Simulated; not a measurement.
# Li: a trial structure relaxed, part 2 of 3

The task: take a trial cell of Li to zero force and stress.

DFT PBE, scalar-relativistic, plane waves, PAW. Earlier steps stand in the parts before.

**3. A loose first relaxation**

The input, input.yaml:

```yaml
crystal:
  lattice:
    - [2.526715, 0.0, 0.0]
    - [-1.263357, 2.188199, 0.0]
    - [0.0, 0.0, 14.0]
  atoms:
    - { symbol: Li, position: [0.0, 0.0, 0.5] }
  periodic: [true, true, false]
basis:
  ecutwfc: 420
kpoints:
  mp_grid: { grid: [6, 6, 1] }
hamiltonian:
  xc: pbe
scf:
  occupations: { method: gaussian, width: 0.1 }
  lower_state_search: "off"
output:
  forces: true
  stress: true
  eigenvalues: true
relax:
  adjacent_minimum: "off"
  f_tol: 0.04
  max_steps: 70
  cell: { stress_2d_tol: 0.16 }
```

Run with:

```
$ dft run input.yaml --threads 1 --pin off --max-ram 2048MiB --backend cpu --events-out ev --progress --plain --runs-dir out
```

The log of the run:

```text
Warning: crystal.periodic: the lattice vector that does not repeat stood 0.000° off the slab's normal, 14.000 Å along it as the deck builds it. The run solves the slab on a vector along the normal, 23.800 Å long, with every atom where it was (on the deck's vector they left 14.00 Å outside them, and the widest stretch free of ions among them is 0.00 Å). A fractional position that the run reports is one of the run's cell, which starts as this one, and not of the deck's: it goes into a deck with that cell's vectors. The slab on that cell runs as it stands in a deck that lists each atom with its symbol and moment, types crystal.periodic and leaves out crystal.checkpoint, crystal.saddle_side, crystal.structure_sha256, crystal.space_group, crystal.setting, crystal.reduce_to_primitive, crystal.supercell, crystal.defects and each atom's wyckoff. Where those keys changed the vectors of the plane, lay the indices of each lattice_plane and lattice_line anew on these rows. Along the normal they count this vector already. An outside_sphere can name other atoms there (type this run's as sites). In the order of the run's atom list the slab is: crystal.lattice: [[2.526715, 0.0, 0.0], [-1.263357, 2.188199, 0.0], [0.0, -0.0, 23.8]]; position: [0.0, 0.0, 0.2941176470588235];
Warning: RAYON_NUM_THREADS=1 ignored (pool sized by the plan → 1); use --threads N
crystal.periodic: the lattice vector that does not repeat stood 0.000° off the slab's normal, 14.000 Å along it as the deck builds it. The run solves the slab on a vector along the normal, 23.800 Å long, with every atom where it was (on the deck's vector they left 14.00 Å outside them, and the widest stretch free of ions among them is 0.00 Å). A fractional position that the run reports is one of the run's cell, which starts as this one, and not of the deck's: it goes into a deck with that cell's vectors. The slab on that cell runs as it stands in a deck that lists each atom with its symbol and moment, types crystal.periodic and leaves out crystal.checkpoint, crystal.saddle_side, crystal.structure_sha256, crystal.space_group, crystal.setting, crystal.reduce_to_primitive, crystal.supercell, crystal.defects and each atom's wyckoff. Where those keys changed the vectors of the plane, lay the indices of each lattice_plane and lattice_line anew on these rows. Along the normal they count this vector already. An outside_sphere can name other atoms there (type this run's as sites). In the order of the run's atom list the slab is: crystal.lattice: [[2.526715, 0.0, 0.0], [-1.263357, 2.188199, 0.0], [0.0, -0.0, 23.8]]; position: [0.0, 0.0, 0.2941176470588235];
Engine: dft, x86_64-unknown-linux-gnu
Pseudopotentials: kind: paw
Pseudopotential: Li, paw, valence charge 3, recommended cutoff 420 eV (normal), Li.paw
Functional definition: PBE
  parameter kappa = 0.804
  parameter beta = 0.06672455060314922
  exchange = pbe_x(kappa = kappa, mu = beta*pi^2/3)
  correlation = pbe_c(beta = beta)
Crystal: 1 atoms, lattice volume = 131.589 Å³
Basis set: ecut = 420 eV, 2605 PW (Γ), exchange–correlation on 36×36×320 points (8 copies of the dense FFT grid, shifted against one another)
Bands: 6, of which v1, the nominal top of the filled ones, is band 2 counted from 1 (1 counted from 0)
Symmetry: 24 space group operations
Space group: P6/mmm (ITA 191), of the structure as read, at distance tolerance 5.1e-5 Å
k-points: 7 of 36
Non-local potential: Li, projectors of the file, l = 0: 3, l = 1: 2, l = 2: 1
PAW form: soft (Blöchl's): semilocal exchange-correlation on the pseudo side does not see the compensation charge
PAW one-centre angular grid: Li, 110 points (default); XC on 64 Gauss nodes
Initial density: superposition of atomic densities (neutral atoms: chi_scale 0, normalization atom), corrected by the library's trained network
Initial wavefunctions: pseudopotential atomic-orbital guess
Functional: x = pbe(κ = 0.804, μ = 0.2195149727645171), c = pbe(β = 0.06672455060314922)
SCF iter   1: F=—  HF=-203.893864 eV  |F-HF|=—  |Δ(HF+E_count)|=         —  Δρ=1.19e-3  dr2=1.04e-2  ethr=1.77e-3  ⟨swp⟩=5.7  Hψ=396  notcnv=0
preconditioner: auto → LDOS  [insulator: Δε(μ)=0.867 eV  Ē_g=6.579 eV  σ=0.100 eV  W_gap=0.69  n_scr=10 (ndim 8)  ℏωp=3.2 eV  f_vac=0.744  D(μ)=1.87/eV (n_scr^D=12)  ε∞_Penn≈1.2  β→1.0]
SCF iter   2: F=—  HF=-203.891607 eV  |F-HF|=—  |Δ(HF+E_count)|=   2.26e-3  Δρ=6.17e-4  dr2=2.54e-3  ethr=3.46e-4  ⟨swp⟩=2.3  Hψ=125  notcnv=0  defer=3
SCF iter   3: F=—  HF=-203.892813 eV  |F-HF|=—  |Δ(HF+E_count)|=   1.21e-3  Δρ=1.13e-4  dr2=5.59e-5  ethr=8.46e-5  ⟨swp⟩=2.0  Hψ=67  notcnv=0  defer=3
SCF iter   4: F=—  HF=-203.892902 eV  |F-HF|=—  |Δ(HF+E_count)|=   8.84e-5  Δρ=3.91e-5  dr2=2.71e-6  ethr=1.86e-6  ⟨swp⟩=1.7  Hψ=61  notcnv=0  defer=3
iter 5 did not close the SCF: its close was put off for the readings that it lacked (scf_convergence_deferred on its scf_iter line)
SCF iter   5: F=-203.892920 eV  HF=-203.892919 eV  |F-HF|=1.47e-6  |Δ(HF+E_count)|=   1.69e-5  Δρ=8.11e-6  dr2=4.87e-8  ethr=9.05e-8  ⟨swp⟩=1.9  Hψ=46  notcnv=0  defer=3
iter 6 did not close the SCF: its close was put off until two iterations running show no level that it waits for move by more than its bar (scf_convergence_deferred on its scf_iter line)
SCF iter   6: F=-203.892920 eV  HF=-203.892920 eV  |F-HF|=2.13e-8  |Δ(HF+E_count)|=   1.46e-6  Δρ=7.27e-7  dr2=2.99e-10  ethr=1.62e-9  ⟨swp⟩=7.3  Hψ=284  notcnv=0
iter 7 did not close the SCF: its close was put off until two iterations running show no level that it waits for move by more than its bar (scf_convergence_deferred on its scf_iter line)
SCF iter   7: F=-203.892920 eV  HF=-203.892920 eV  |F-HF|=1.72e-9  |Δ(HF+E_count)|=   1.99e-8  Δρ=8.27e-8  dr2=7.87e-12  ethr=9.97e-12  ⟨swp⟩=2.9  Hψ=191  notcnv=0
SCF iter   8: F=-203.892920 eV  HF=-203.892920 eV  |F-HF|=1.73e-10  |Δ(HF+E_count)|=   1.55e-9  Δρ=2.10e-8  dr2=6.24e-13  ethr=1.00e-12  ⟨swp⟩=2.0  Hψ=177  notcnv=0
SCF 1 converged in 8 iterations: F = -203.892920 eV  dr2 = 6.24e-13
relax step   1: F+E_penalty+E_count = -203.89292022 eV  Δ(F+E_penalty+E_count) = +0.000e0 eV  max|allowed force component| = 0.000e0 eV/Å  Δτ_max = 0.0000 Å  P = +5.002 N/m  Ω = 131.589 Å³  fix = [c, alpha, beta]  reactions: c +0.000 N/m  (8 SCF iters, dr2 threshold 1.00e-7 eV, accepted)
Crystal: 1 atoms, lattice volume = 144.732 Å³
Basis set: ecut = 420 eV, 2881 PW (Γ), exchange–correlation on 36×36×320 points (8 copies of the dense FFT grid, shifted against one another)
Initial density: handed on by an earlier stage of this run
Initial wavefunctions: those handed on with the density
iter 1 solved again at ethr=8.85e-5 eV; its pass at ethr=3.10e-3 eV (dr2=2.66e-3 eV) is discarded
SCF iter   1: F=—  HF=-204.035334 eV  |F-HF|=—  |Δ(HF+E_count)|=         —  Δρ=6.83e-4  dr2=2.66e-3  ethr=8.85e-5  ⟨swp⟩=1.6  Hψ=453  notcnv=0
preconditioner: auto → LDOS  [insulator: Δε(μ)=0.229 eV  Ē_g=6.334 eV  σ=0.100 eV  W_gap=0.82  n_scr=10 (ndim 8)  ℏωp=3.1 eV  f_vac=0.759  D(μ)=1.21/eV (n_scr^D=8)  ε∞_Penn≈1.2  β→1.0]
SCF iter   2: F=—  HF=-204.034337 eV  |F-HF|=—  |Δ(HF+E_count)|=   9.97e-4  Δρ=3.38e-4  dr2=6.81e-4  ethr=8.85e-5  ⟨swp⟩=1.7  Hψ=53  notcnv=0
SCF iter   3: F=—  HF=-204.034391 eV  |F-HF|=—  |Δ(HF+E_count)|=   5.37e-5  Δρ=6.55e-5  dr2=2.88e-5  ethr=2.27e-5  ⟨swp⟩=2.3  Hψ=53  notcnv=0
SCF iter   4: F=—  HF=-204.034402 eV  |F-HF|=—  |Δ(HF+E_count)|=   1.12e-5  Δρ=1.64e-5  dr2=2.75e-7  ethr=9.60e-7  ⟨swp⟩=1.7  Hψ=47  notcnv=0
iter 5 did not close the SCF: its close was put off until two iterations running show no level that it waits for move by more than its bar (scf_convergence_deferred on its scf_iter line)
SCF iter   5: F=-204.034403 eV  HF=-204.034403 eV  |F-HF|=1.28e-7  |Δ(HF+E_count)|=   1.18e-6  Δρ=3.69e-6  dr2=8.24e-9  ethr=3.33e-9  ⟨swp⟩=8.7  Hψ=307  notcnv=0
iter 6 did not close the SCF: its close was put off until two iterations running show no level that it waits for move by more than its bar (scf_convergence_deferred on its scf_iter line)
SCF iter   6: F=-204.034403 eV  HF=-204.034403 eV  |F-HF|=3.31e-9  |Δ(HF+E_count)|=   1.27e-7  Δρ=2.96e-7  dr2=8.99e-11  ethr=2.75e-10  ⟨swp⟩=3.0  Hψ=207  notcnv=0
SCF iter   7: F=-204.034403 eV  HF=-204.034403 eV  |F-HF|=2.81e-10  |Δ(HF+E_count)|=   3.04e-9  Δρ=5.15e-8  dr2=3.00e-12  ethr=3.00e-12  ⟨swp⟩=1.7  Hψ=168  notcnv=0
SCF 2 converged in 7 iterations: F = -204.034403 eV  dr2 = 3.00e-12
relax step   2: F+E_penalty+E_count = -204.03440298 eV  Δ(F+E_penalty+E_count) = -1.415e-1 eV  max|allowed force component| = 0.000e0 eV/Å  Δτ_max = 0.0000 Å  P = +3.264 N/m  Ω = 144.732 Å³  energy of the carried Pulay correction = -2.294e-5 eV  fix = [c, alpha, beta]  reactions: c +0.000 N/m  (7 SCF iters, dr2 threshold 1.00e-7 eV, accepted)
Crystal: 1 atoms, lattice volume = 158.573 Å³
Basis set: ecut = 420 eV, 3115 PW (Γ), exchange–correlation on 36×36×320 points (8 copies of the dense FFT grid, shifted against one another)
iter 1 solved again at ethr=1.66e-4 eV; its pass at ethr=3.10e-3 eV (dr2=4.98e-3 eV) is discarded
SCF iter   1: F=—  HF=-204.128439 eV  |F-HF|=—  |Δ(HF+E_count)|=         —  Δρ=8.33e-4  dr2=4.99e-3  ethr=1.66e-4  ⟨swp⟩=1.3  Hψ=460  notcnv=0
preconditioner: auto → LDOS  [insulator: Δε(μ)=0.398 eV  Ē_g=6.009 eV  σ=0.100 eV  W_gap=0.83  n_scr=10 (ndim 8)  ℏωp=2.9 eV  f_vac=0.761  D(μ)=1.18/eV (n_scr^D=8)  ε∞_Penn≈1.2  β→1.0]
SCF iter   2: F=—  HF=-204.126697 eV  |F-HF|=—  |Δ(HF+E_count)|=   1.74e-3  Δρ=4.32e-4  dr2=1.27e-3  ethr=1.66e-4  ⟨swp⟩=1.9  Hψ=54  notcnv=0
SCF iter   3: F=—  HF=-204.126793 eV  |F-HF|=—  |Δ(HF+E_count)|=   9.56e-5  Δρ=7.49e-5  dr2=3.31e-5  ethr=4.22e-5  ⟨swp⟩=2.4  Hψ=57  notcnv=0
SCF iter   4: F=—  HF=-204.126807 eV  |F-HF|=—  |Δ(HF+E_count)|=   1.40e-5  Δρ=1.83e-5  dr2=3.08e-7  ethr=1.10e-6  ⟨swp⟩=2.3  Hψ=51  notcnv=0
iter 5 did not close the SCF: its close was put off until two iterations running show no level that it waits for move by more than its bar (scf_convergence_deferred on its scf_iter line)
SCF iter   5: F=-204.126809 eV  HF=-204.126808 eV  |F-HF|=1.29e-6  |Δ(HF+E_count)|=   1.09e-6  Δρ=7.64e-6  dr2=3.61e-8  ethr=3.33e-9  ⟨swp⟩=8.4  Hψ=284  notcnv=0
iter 6 did not close the SCF: its close was put off until two iterations running show no level that it waits for move by more than its bar (scf_convergence_deferred on its scf_iter line)
SCF iter   6: F=-204.126809 eV  HF=-204.126809 eV  |F-HF|=6.74e-9  |Δ(HF+E_count)|=   1.29e-6  Δρ=5.28e-7  dr2=2.53e-10  ethr=1.20e-9  ⟨swp⟩=5.0  Hψ=236  notcnv=0
iter 7 did not close the SCF: its close was put off until two iterations running show no level that it waits for move by more than its bar (scf_convergence_deferred on its scf_iter line)
SCF iter   7: F=-204.126809 eV  HF=-204.126809 eV  |F-HF|=2.53e-10  |Δ(HF+E_count)|=   6.62e-9  Δρ=8.00e-8  dr2=1.16e-11  ethr=8.45e-12  ⟨swp⟩=2.0  Hψ=176  notcnv=0
SCF iter   8: F=-204.126809 eV  HF=-204.126809 eV  |F-HF|=1.44e-11  |Δ(HF+E_count)|=  2.41e-10  Δρ=1.14e-8  dr2=1.57e-13  ethr=1.00e-12  ⟨swp⟩=1.0  Hψ=109  notcnv=0
SCF 3 converged in 8 iterations: F = -204.126809 eV  dr2 = 1.57e-13
relax step   3: F+E_penalty+E_count = -204.12680932 eV  Δ(F+E_penalty+E_count) = -9.241e-2 eV  max|allowed force component| = 0.000e0 eV/Å  Δτ_max = 0.0000 Å  P = +1.913 N/m  Ω = 158.573 Å³  energy of the carried Pulay correction = -4.486e-5 eV  fix = [c, alpha, beta]  reactions: c +0.000 N/m  (8 SCF iters, dr2 threshold 1.00e-7 eV, accepted)
Crystal: 1 atoms, lattice volume = 173.347 Å³
Basis set: ecut = 420 eV, 3367 PW (Γ), exchange–correlation on 36×36×320 points (8 copies of the dense FFT grid, shifted against one another)
iter 1 solved again at ethr=1.37e-4 eV; its pass at ethr=3.10e-3 eV (dr2=4.12e-3 eV) is discarded
SCF iter   1: F=—  HF=-204.181815 eV  |F-HF|=—  |Δ(HF+E_count)|=         —  Δρ=7.08e-4  dr2=4.12e-3  ethr=1.37e-4  ⟨swp⟩=1.4  Hψ=477  notcnv=0
preconditioner: auto → LDOS  [insulator: Δε(μ)=0.560 eV  Ē_g=5.737 eV  σ=0.100 eV  W_gap=0.83  n_scr=10 (ndim 8)  ℏωp=2.8 eV  f_vac=0.757  D(μ)=1.18/eV (n_scr^D=8)  ε∞_Penn≈1.2  β→1.0]
SCF iter   2: F=—  HF=-204.180476 eV  |F-HF|=—  |Δ(HF+E_count)|=   1.34e-3  Δρ=3.74e-4  dr2=1.06e-3  ethr=1.37e-4  ⟨swp⟩=1.7  Hψ=47  notcnv=0
SCF iter   3: F=—  HF=-204.180529 eV  |F-HF|=—  |Δ(HF+E_count)|=   5.35e-5  Δρ=7.13e-5  dr2=3.21e-5  ethr=3.54e-5  ⟨swp⟩=2.3  Hψ=52  notcnv=0
SCF iter   4: F=—  HF=-204.180523 eV  |F-HF|=—  |Δ(HF+E_count)|=   6.18e-6  Δρ=1.73e-5  dr2=6.90e-7  ethr=1.07e-6  ⟨swp⟩=2.0  Hψ=53  notcnv=0
iter 5 did not close the SCF: its close was put off until two iterations running show no level that it waits for move by more than its bar (scf_convergence_deferred on its scf_iter line)
SCF iter   5: F=-204.180525 eV  HF=-204.180525 eV  |F-HF|=2.04e-7  |Δ(HF+E_count)|=   1.28e-6  Δρ=4.70e-6  dr2=2.04e-8  ethr=3.33e-9  ⟨swp⟩=8.9  Hψ=281  notcnv=0
SCF iter   6: F=-204.180525 eV  HF=-204.180525 eV  |F-HF|=6.23e-9  |Δ(HF+E_count)|=   2.03e-7  Δρ=5.65e-7  dr2=3.27e-10  ethr=6.79e-10  ⟨swp⟩=4.6  Hψ=210  notcnv=0
SCF 4 converged in 6 iterations: F = -204.180525 eV  dr2 = 3.27e-10
relax step   4: F+E_penalty+E_count = -204.18052478 eV  Δ(F+E_penalty+E_count) = -5.372e-2 eV  max|allowed force component| = 0.000e0 eV/Å  Δτ_max = 0.0000 Å  P = +0.922 N/m  Ω = 173.347 Å³  energy of the carried Pulay correction = -6.610e-5 eV  fix = [c, alpha, beta]  reactions: c +0.000 N/m  (6 SCF iters, dr2 threshold 1.00e-7 eV, accepted)
Crystal: 1 atoms, lattice volume = 188.779 Å³
Basis set: ecut = 420 eV, 3619 PW (Γ), exchange–correlation on 36×36×320 points (8 copies of the dense FFT grid, shifted against one another)
iter 1 solved again at ethr=1.08e-4 eV; its pass at ethr=3.10e-3 eV (dr2=3.24e-3 eV) is discarded
SCF iter   1: F=—  HF=-204.203361 eV  |F-HF|=—  |Δ(HF+E_count)|=         —  Δρ=5.85e-4  dr2=3.24e-3  ethr=1.08e-4  ⟨swp⟩=1.1  Hψ=490  notcnv=0
preconditioner: auto → LDOS  [insulator: Δε(μ)=0.693 eV  Ē_g=5.488 eV  σ=0.100 eV  W_gap=0.83  n_scr=10 (ndim 8)  ℏωp=2.7 eV  f_vac=0.754  D(μ)=1.18/eV (n_scr^D=8)  ε∞_Penn≈1.2  β→1.0]
SCF iter   2: F=—  HF=-204.202325 eV  |F-HF|=—  |Δ(HF+E_count)|=   1.04e-3  Δρ=3.12e-4  dr2=8.48e-4  ethr=1.08e-4  ⟨swp⟩=1.0  Hψ=42  notcnv=0
SCF iter   3: F=—  HF=-204.202384 eV  |F-HF|=—  |Δ(HF+E_count)|=   5.90e-5  Δρ=6.15e-5  dr2=2.34e-5  ethr=2.83e-5  ⟨swp⟩=1.6  Hψ=46  notcnv=0
SCF iter   4: F=—  HF=-204.202377 eV  |F-HF|=—  |Δ(HF+E_count)|=   7.64e-6  Δρ=1.43e-5  dr2=5.23e-7  ethr=7.81e-7  ⟨swp⟩=2.0  Hψ=53  notcnv=0
iter 5 did not close the SCF: its close was put off until two iterations running show no level that it waits for move by more than its bar (scf_convergence_deferred on its scf_iter line)
SCF iter   5: F=-204.202379 eV  HF=-204.202378 eV  |F-HF|=2.29e-7  |Δ(HF+E_count)|=   1.59e-6  Δρ=3.63e-6  dr2=1.66e-8  ethr=3.33e-9  ⟨swp⟩=8.6  Hψ=292  notcnv=0
SCF iter   6: F=-204.202379 eV  HF=-204.202379 eV  |F-HF|=6.99e-9  |Δ(HF+E_count)|=   2.29e-7  Δρ=5.10e-7  dr2=3.25e-10  ethr=5.54e-10  ⟨swp⟩=4.1  Hψ=212  notcnv=0
SCF 5 converged in 6 iterations: F = -204.202379 eV  dr2 = 3.25e-10
relax step   5: F+E_penalty+E_count = -204.20237855 eV  Δ(F+E_penalty+E_count) = -2.185e-2 eV  max|allowed force component| = 0.000e0 eV/Å  Δτ_max = 0.0000 Å  P = +0.200 N/m  Ω = 188.779 Å³  energy of the carried Pulay correction = -8.623e-5 eV  fix = [c, alpha, beta]  reactions: c +0.000 N/m  (6 SCF iters, dr2 threshold 1.00e-7 eV, accepted)
Crystal: 1 atoms, lattice volume = 193.428 Å³
Basis set: ecut = 420 eV, 3763 PW (Γ), exchange–correlation on 36×36×320 points (8 copies of the dense FFT grid, shifted against one another)
iter 1 solved again at ethr=7.98e-6 eV; its pass at ethr=3.10e-3 eV (dr2=2.39e-4 eV) is discarded
SCF iter   1: F=—  HF=-204.203822 eV  |F-HF|=—  |Δ(HF+E_count)|=         —  Δρ=1.54e-4  dr2=2.36e-4  ethr=7.98e-6  ⟨swp⟩=2.3  Hψ=463  notcnv=0
preconditioner: auto → LDOS  [insulator: Δε(μ)=0.757 eV  Ē_g=5.481 eV  σ=0.100 eV  W_gap=0.83  n_scr=10 (ndim 8)  ℏωp=2.7 eV  f_vac=0.745  D(μ)=1.18/eV (n_scr^D=6)  ε∞_Penn≈1.2  β→1.0]
SCF iter   2: F=—  HF=-204.203741 eV  |F-HF|=—  |Δ(HF+E_count)|=   8.16e-5  Δρ=8.21e-5  dr2=6.13e-5  ethr=7.88e-6  ⟨swp⟩=1.0  Hψ=42  notcnv=0
SCF iter   3: F=—  HF=-204.203734 eV  |F-HF|=—  |Δ(HF+E_count)|=   6.86e-6  Δρ=1.50e-5  dr2=1.46e-6  ethr=2.04e-6  ⟨swp⟩=1.6  Hψ=46  notcnv=0
SCF iter   4: F=-204.203735 eV  HF=-204.203735 eV  |F-HF|=8.86e-8  |Δ(HF+E_count)|=   1.05e-6  Δρ=3.04e-6  dr2=2.88e-8  ethr=3.33e-9  ⟨swp⟩=6.3  Hψ=286  notcnv=0
SCF 6 converged in 4 iterations: F = -204.203735 eV  dr2 = 2.88e-8
relax step   6: F+E_penalty+E_count = -204.20373480 eV  Δ(F+E_penalty+E_count) = -1.356e-3 eV  max|allowed force component| = 0.000e0 eV/Å  Δτ_max = 0.0000 Å  P = +0.026 N/m  Ω = 193.428 Å³  energy of the carried Pulay correction = -9.193e-5 eV  fix = [c, alpha, beta]  reactions: c +0.000 N/m  (4 SCF iters, dr2 threshold 1.00e-7 eV, accepted)
Basis set: ecut = 420 eV, 3763 PW (Γ), exchange–correlation on 48×48×320 points (8 copies of the dense FFT grid, shifted against one another)
Initial wavefunctions: pseudopotential atomic-orbital guess (no wavefunctions were taken with the density)
iter 1 solved again at ethr=2.72e-7 eV; its pass at ethr=3.10e-3 eV (dr2=8.15e-6 eV) is discarded
SCF iter   1: F=—  HF=-204.202149 eV  |F-HF|=—  |Δ(HF+E_count)|=         —  Δρ=3.23e-4  dr2=7.83e-6  ethr=2.72e-7  ⟨swp⟩=3.0  Hψ=496  notcnv=0
preconditioner: auto → LDOS  [insulator: Δε(μ)=0.769 eV  Ē_g=5.452 eV  σ=0.100 eV  W_gap=0.83  n_scr=10 (ndim 8)  ℏωp=2.7 eV  f_vac=0.742  D(μ)=1.18/eV (n_scr^D=6)  ε∞_Penn≈1.2  β→1.0]
SCF iter   2: F=—  HF=-204.206240 eV  |F-HF|=—  |Δ(HF+E_count)|=   4.09e-3  Δρ=1.76e-5  dr2=8.25e-7  ethr=2.61e-7  ⟨swp⟩=2.6  Hψ=83  notcnv=0
SCF iter   3: F=—  HF=-204.206239 eV  |F-HF|=—  |Δ(HF+E_count)|=   6.51e-7  Δρ=7.06e-6  dr2=1.63e-7  ethr=2.75e-8  ⟨swp⟩=2.0  Hψ=53  notcnv=0
SCF iter   4: F=—  HF=-204.206240 eV  |F-HF|=—  |Δ(HF+E_count)|=   1.24e-6  Δρ=2.19e-6  dr2=2.96e-8  ethr=5.45e-9  ⟨swp⟩=1.6  Hψ=46  notcnv=0
SCF iter   5: F=—  HF=-204.206240 eV  |F-HF|=—  |Δ(HF+E_count)|=   7.62e-8  Δρ=6.49e-7  dr2=3.71e-9  ethr=9.86e-10  ⟨swp⟩=1.6  Hψ=46  notcnv=0
SCF iter   6: F=-204.206240 eV  HF=-204.206240 eV  |F-HF|=7.09e-10  |Δ(HF+E_count)|=   1.19e-8  Δρ=1.06e-7  dr2=6.90e-11  ethr=3.41e-12  ⟨swp⟩=4.9  Hψ=225  notcnv=0
SCF 7 converged in 6 iterations: F = -204.206240 eV  dr2 = 6.90e-11
relax step   7: F+E_penalty+E_count = -204.20624031 eV  Δ(F+E_penalty+E_count) = -2.506e-3 eV  max|allowed force component| = 0.000e0 eV/Å  Δτ_max = 0.0000 Å  P = +0.090 N/m  Ω = 193.428 Å³  fix = [c, alpha, beta]  reactions: c +0.000 N/m  stress off target by 9.01e-2 N/m on what of the cell is left free  SCF on the basis re-selected at this cell (its energy is not comparable with the rows above)  (6 SCF iters)
basis re-selected at this cell: Δ(F+E_penalty+E_count) = -2.506e-3 eV, ΔP = +0.064 N/m vs the last step (what re-selecting the basis moved, of the pressure what is left beyond the Pulay correction that the steps carried, after the strain that the cell walked since its last selection, with what the two solves' SCF thresholds leave and, on support functions, any second-order correction that the steps lacked; it is no measure of the basis error at this ecutwfc). The dense FFT grid was sized anew with the basis: this SCF ran on 24×24×160 points, the steps before it on 18×18×160, so part of this shift can come from that change (see relax.cell in the input reference). This SCF's stress stands 9.01e-2 N/m from its target on what of the cell is left free (relax.cell.stress_2d_tol is 1.60e-1 N/m) and its largest allowed force component is 0.00e0 eV/Å (relax.f_tol is 4.00e-2 eV/Å): within both
SCF converged after 6 iterations
Free energy (F): -204.206240 eV
Harris-Foulkes:  -204.206240 eV  (|F-HF|=7.09e-10)
Internal energy: -204.200351 eV  (E = F + TS)
E sigma→0 (E₀):  -204.203296 eV
Entropy (-TS):   -0.005889 eV (-5.889 meV/atom)
Fermi energy:    -3.662577 eV
--- Per-component energies (eV) ---
  E_band       = -105.421407
  E_kinetic    = 20.578089
  E_local      = -672.049636  (includes V_loc(G=0)·N_el)
  E_nonlocal   = -33.249567
  E_hartree    = 301.983229
  E_xc         = -9.424195
  E_vxc        = -12.104581  (∫ρ·V_xc dr)
  E_paw        = -20.984851  (= ΣΔE_a)
  E_vpaw       = -12.562324  (= ΣTr[D̂ρ^β])
  E_aug_tail   = 0.000009  (compensation charges beyond the density's cutoff)
  E_ewald      = 208.946570
  E_smearing   = -0.005889  (= −TS)
  E_closure    = -0.000000  (closes the sum)
  Σ components = -204.206240   (vs F -204.206240, Δ=0.00e0)
--- Forces (eV/Å), atoms counted from 1 ---
  atom   1  Li     0.00000000     0.00000000     0.00000000
  max |Σ_I F_I| component: 1.64e-32 eV/Å
--- 2D stress c σ (N/m, compression-positive) ---
        0.090142       0.000000      -0.000000
       -0.000000       0.090142       0.000000
       -0.000000       0.000000       0.000000
  P = ½ c Tr σ = 0.0901 N/m
--- Band table (eV; the first three rows and the last of 7) ---
  k-point 0: bands = ["-50.5273", "-5.4435", "-2.9625", "-0.3963 (-0.4045°)", "0.0715", "0.7160"]
  k-point 1: bands = ["-50.5244", "-5.0027", "-2.3757", "0.1662 (0.1592°)", "0.6635", "1.2897"]
  k-point 2: bands = ["-50.5186", "-3.7310", "-0.6247", "1.6835 (1.6818°)", "2.4354", "2.6771"]
  k-point 6: bands = ["-50.5143", "-0.6891", "-0.6891", "2.9360", "3.1448", "4.6131"]
  ° read free of the cell's end (the report's vacuum.weakly_bound_levels)
--- Relaxed structure (6 steps of the walk, 6 accepted, 1 SCFs on fresh bases) ---
  F+E_penalty+E_count = -204.20624031 eV   max|allowed force component| = 0.000e0 eV/Å   (the final SCF, on the basis selected at the relaxed cell)
  cell:  # Å, volume = 193.4280 Å³
    - [3.0634154043932074, -3.4999274957007514e-7, 3.623011062827693e-99]
    - [-1.5317073990939913, 2.652995737545471, -8.642517196893194e-99]
    - [3.4126385167114386e-98, -7.429766311161286e-98, 23.8]
  atoms:
    - { symbol: Li, position: [1.0151767349262597e-115, 0.0, 0.29411764705882354] }
```

Wall time 3.7 s (1 thread of Intel Xeon 6975P-C (Granite Rapids), shared host); peak memory 0.38 GiB.

Relaxation path:

```tsv
step	energy from step 1 (eV/cell)	largest force component (eV/Å)	area (Å²)
1	0.0000	0.0000	5.529
2	-0.1415	0.0000	6.081
3	-0.2339	0.0000	6.663
4	-0.2876	0.0000	7.283
5	-0.3095	0.0000	7.932
6	-0.3108	0.0000	8.127
7	-0.3133	0.0000	8.127
```

Step 1 is the start. The plane-wave basis is chosen anew at step 7, where the geometry repeats and the energy can jump. The program itself set the box along c to 23.8 Å, to cut off the images.

```tsv
	before	after
a (Å)	2.527	3.063
b (Å)	2.527	3.063
γ (°)	120.0	120.0
area (Å²/atom)	5.53	8.13
thickness between outermost nuclei (Å)	0.00	0.00
shortest distance (Å)	2.527	3.063
layer group	p6/mmm (No. 80)	p6/mmm (No. 80)
```

[end of part 2 of 3]
